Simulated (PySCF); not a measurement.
# [PrCl3(H2O)]+: other functionals and bases at one geometry

Aim: see how levels, charges and forces of [PrCl3(H2O)]+ depend on the level of theory. The species was built from a template and needn't be a known compound.

Program: PySCF 2.14.0. Level of theory: several levels, as the steps say, no spin–orbit coupling. These are calculated values, not measurements.

1 further run of the same task is left out (for a known fault of the program).

## Step 1: The system as given

7 atoms, charge 1, spin multiplicity 1.

Bond lengths: Pr1–Cl2 2.423 Å, Pr1–Cl3 2.421 Å, Pr1–Cl4 2.423 Å, Pr1–O5 2.380 Å, O5–H6 0.973 Å, O5–H7 0.973 Å. Angles: Cl2–Pr1–Cl3 110.0°, Cl2–Pr1–Cl4 112.0°, Cl2–Pr1–O5 108.1°, Cl3–Pr1–Cl4 110.0°, Cl3–Pr1–O5 108.5°, Cl4–Pr1–O5 108.1°, Pr1–O5–H6 126.9°, Pr1–O5–H7 126.9°, H6–O5–H7 106.3°.

Geometry (Å):

```xyz
7
charge 1, multiplicity 1
Pr   -0.0735    0.0830   -0.0830
Cl    1.2804    1.5301    1.3120
Cl   -1.5030   -1.2988    1.2988
Cl    1.2804   -1.3120   -1.5301
O    -1.4486    1.4571   -1.4571
H    -1.7898    2.3428   -1.2415
H    -1.7898    1.2415   -2.3428
```

Formal oxidation states: Pr +4. Each metal's 1 4f electrons lie in its core potential, so multiplicities, spins and levels count the valence alone. An earlier session relaxed this geometry at PBE0, Pr lcecp-2-SVP with ECP47, Cl def2-SVP, O def2-SVP, H def2-SVP (singlet, point group Cs).

At PBE0 on the finer grid: E = -1495.273281 Eh, frontier levels not given, since the 4f levels lie in the core, Mulliken charge on Pr1 +1.21 e, largest force component 0.007 eV/Å. 

Levels to run: TPSS; revPBE; PBE0, TZVP. Hardware: 2 threads of Arm Neoverse V1, shared host.

## Step 2: TPSS

File run.py (the lines that set the calculation):

```python
mol = gto.M(atom='''
Pr    -0.07353     0.08301    -0.08301
Cl     1.28041     1.53011     1.31198
Cl    -1.50297    -1.29877     1.29877
Cl     1.28041    -1.31198    -1.53011
O     -1.44856     1.45706    -1.45706
H     -1.78979     2.34284    -1.24154
H     -1.78979     1.24154    -2.34284''',
    basis={'Pr': 'lcecp-2-SVP', 'Cl': 'def2-SVP', 'O': 'def2-SVP', 'H': 'def2-SVP'},
    ecp={'Pr': 'lcecp-2-SVP'},
    charge=1, spin=0)
mf = dft.RKS(mol, xc='TPSS')
mf.grids.atom_grid = (75, 302)  # f atoms: unpruned, at least (60, 302)
mf = mf.density_fit()  # fitting sets: Pr AutoAux, Cl def2-universal-JKFIT, O def2-universal-JKFIT, H def2-universal-JKFIT
mf.conv_tol = 1e-08; mf.max_cycle = 55
mf.kernel(dm0)  # dm0: the density of the relaxed state
```

Command:

```console
$ OMP_NUM_THREADS=2 python run.py
```

The log of the run:

```text
init E= -1495.89324718777
cycle= 1 E= -1495.8936285083  delta_E= -0.000381  |g|= 0.0619  |ddm|= 0.175
cycle= 2 E= -1495.88569606085  delta_E= 0.00793  |g|= 0.16  |ddm|= 0.285
cycle= 3 E= -1495.89503299744  delta_E= -0.00934  |g|= 0.00455  |ddm|= 0.204
cycle= 4 E= -1495.89503713703  delta_E= -4.14e-06  |g|= 0.00288  |ddm|= 0.007
cycle= 5 E= -1495.89503859646  delta_E= -1.46e-06  |g|= 0.000708  |ddm|= 0.00197
cycle= 6 E= -1495.89503875566  delta_E= -1.59e-07  |g|= 8.93e-05  |ddm|= 0.000757
cycle= 7 E= -1495.89503875767  delta_E= -2.01e-09  |g|= 4.52e-05  |ddm|= 0.000147
Extra cycle  E= -1495.8950387545  delta_E= 3.17e-09  |g|= 0.000104  |ddm|= 0.000205
converged SCF energy = -1495.8950387545
```

Run time: 12 s. Hardware: 2 threads of Arm Neoverse V1, shared host.

It gives: E = -1495.895039 Eh, frontier levels not given, since the 4f levels lie in the core, Mulliken charge on Pr1 +1.15 e, largest force component 0.405 eV/Å. 

## Step 3: revPBE

run.py (the lines that set the calculation), as its differences from that of step 2:

```diff
@@ -11,3 +11,3 @@
     charge=1, spin=0)
-mf = dft.RKS(mol, xc='TPSS')
+mf = dft.RKS(mol, xc='PBE_R,PBE')
 mf.grids.atom_grid = (75, 302)  # f atoms: unpruned, at least (60, 302)
```

Command:

```console
$ OMP_NUM_THREADS=2 python run.py
```

The log of the run:

```text
init E= -1495.57997447703
cycle= 1 E= -1495.57653527443  delta_E= 0.00344  |g|= 0.136  |ddm|= 0.315
cycle= 2 E= -1495.53962515162  delta_E= 0.0369  |g|= 0.343  |ddm|= 0.619
cycle= 3 E= -1495.58323949067  delta_E= -0.0436  |g|= 0.0151  |ddm|= 0.445
cycle= 4 E= -1495.58327546781  delta_E= -3.6e-05  |g|= 0.00934  |ddm|= 0.0189
cycle= 5 E= -1495.58328995331  delta_E= -1.45e-05  |g|= 0.00225  |ddm|= 0.00713
cycle= 6 E= -1495.58329178901  delta_E= -1.84e-06  |g|= 0.000261  |ddm|= 0.00271
cycle= 7 E= -1495.58329180574  delta_E= -1.67e-08  |g|= 0.000142  |ddm|= 0.000466
cycle= 8 E= -1495.58329181311  delta_E= -7.37e-09  |g|= 1.95e-05  |ddm|= 0.000209
Extra cycle  E= -1495.58329181258  delta_E= 5.38e-10  |g|= 4.28e-05  |ddm|= 7.78e-05
converged SCF energy = -1495.58329181258
```

It took 9.3 s on 2 threads of Arm Neoverse V1, shared host.

Read off: E = -1495.583292 Eh, frontier levels not given, since the 4f levels lie in the core, Mulliken charge on Pr1 +1.05 e, largest force component 0.421 eV/Å. 

## Step 4: PBE0, TZVP

Basis: Pr lcecp-2-TZVP with ECP47, Cl def2-TZVP, O def2-TZVP, H def2-TZVP. 

File run.py (the lines that set the calculation):

```python
mol = gto.M(atom='''
Pr    -0.07353     0.08301    -0.08301
Cl     1.28041     1.53011     1.31198
Cl    -1.50297    -1.29877     1.29877
Cl     1.28041    -1.31198    -1.53011
O     -1.44856     1.45706    -1.45706
H     -1.78979     2.34284    -1.24154
H     -1.78979     1.24154    -2.34284''',
    basis={'Pr': 'lcecp-2-TZVP', 'Cl': 'def2-TZVP', 'O': 'def2-TZVP', 'H': 'def2-TZVP'},
    ecp={'Pr': 'lcecp-2-TZVP'},
    charge=1, spin=0)
mf = dft.RKS(mol, xc='PBE0')
mf.grids.atom_grid = (75, 302)  # f atoms: unpruned, at least (60, 302)
mf = mf.density_fit()  # fitting sets: Pr AutoAux, Cl def2-universal-JKFIT, O def2-universal-JKFIT, H def2-universal-JKFIT
mf.conv_tol = 1e-08; mf.max_cycle = 55
mf.kernel(dm0)  # dm0: free metal ions and neutral atoms
```

Command:

```console
$ OMP_NUM_THREADS=2 python run.py
```

The log of the run:

```text
init E= -1509.1805310373
cycle= 1 E= -1495.603429308  delta_E= 13.6  |g|= 1.48  |ddm|= 2.57
cycle= 2 E= -1495.35379532517  delta_E= 0.25  |g|= 1.42  |ddm|= 1.68
cycle= 3 E= -1495.75858631503  delta_E= -0.405  |g|= 0.54  |ddm|= 1.56
cycle= 4 E= -1495.84328294557  delta_E= -0.0847  |g|= 0.0611  |ddm|= 0.523
cycle= 5 E= -1495.84392066674  delta_E= -0.000638  |g|= 0.042  |ddm|= 0.0988
cycle= 6 E= -1495.84425436611  delta_E= -0.000334  |g|= 0.00792  |ddm|= 0.0272
cycle= 7 E= -1495.84426495804  delta_E= -1.06e-05  |g|= 0.00173  |ddm|= 0.0054
cycle= 8 E= -1495.84426558685  delta_E= -6.29e-07  |g|= 0.000568  |ddm|= 0.00181
cycle= 9 E= -1495.8442656689  delta_E= -8.21e-08  |g|= 0.00014  |ddm|= 0.000598
cycle= 10 E= -1495.84426567438  delta_E= -5.48e-09  |g|= 3.18e-05  |ddm|= 0.000124
Extra cycle  E= -1495.84426567383  delta_E= 5.48e-10  |g|= 5.45e-05  |ddm|= 7.41e-05
converged SCF energy = -1495.84426567383
```

Wall time 28 s (2 threads of Arm Neoverse V1, shared host).

Result: E = -1495.844266 Eh, frontier levels not given, since the 4f levels lie in the core, Mulliken charge on Pr1 +1.59 e, largest force component 0.245 eV/Å. 

## Step 5: Results

| level | state | charge on Pr1 (e) | dipole (D) | largest force (eV/Å) | basis functions | time |
| --- | --- | --- | --- | --- | --- | --- |
| PBE0 (relaxed here) | singlet | 1.21 | 8.21 | 0.01 | 108 | 24 s |
| TPSS | singlet | 1.15 | 8.10 | 0.41 | 108 | 12 s |
| revPBE | singlet | 1.05 | 7.90 | 0.42 | 108 | 9.3 s |
| PBE0, TZVP | singlet | 1.59 | 8.07 | 0.25 | 201 | 28 s |

Times are on 2 threads of Arm Neoverse V1, shared host; the first row also made further properties. The dipole of a charged species depends on the origin, so these sizes hold for this origin alone.

The largest leftover force, 0.42 eV/Å with revPBE, stands at a geometry relaxed at another level. The Mulliken charge on Pr spans +1.05 to +1.59 e over the levels. With 4f in the core, its levels are missing from HOMO and gap. Total energies of different levels can't be compared. Spin–orbit coupling is left out throughout.
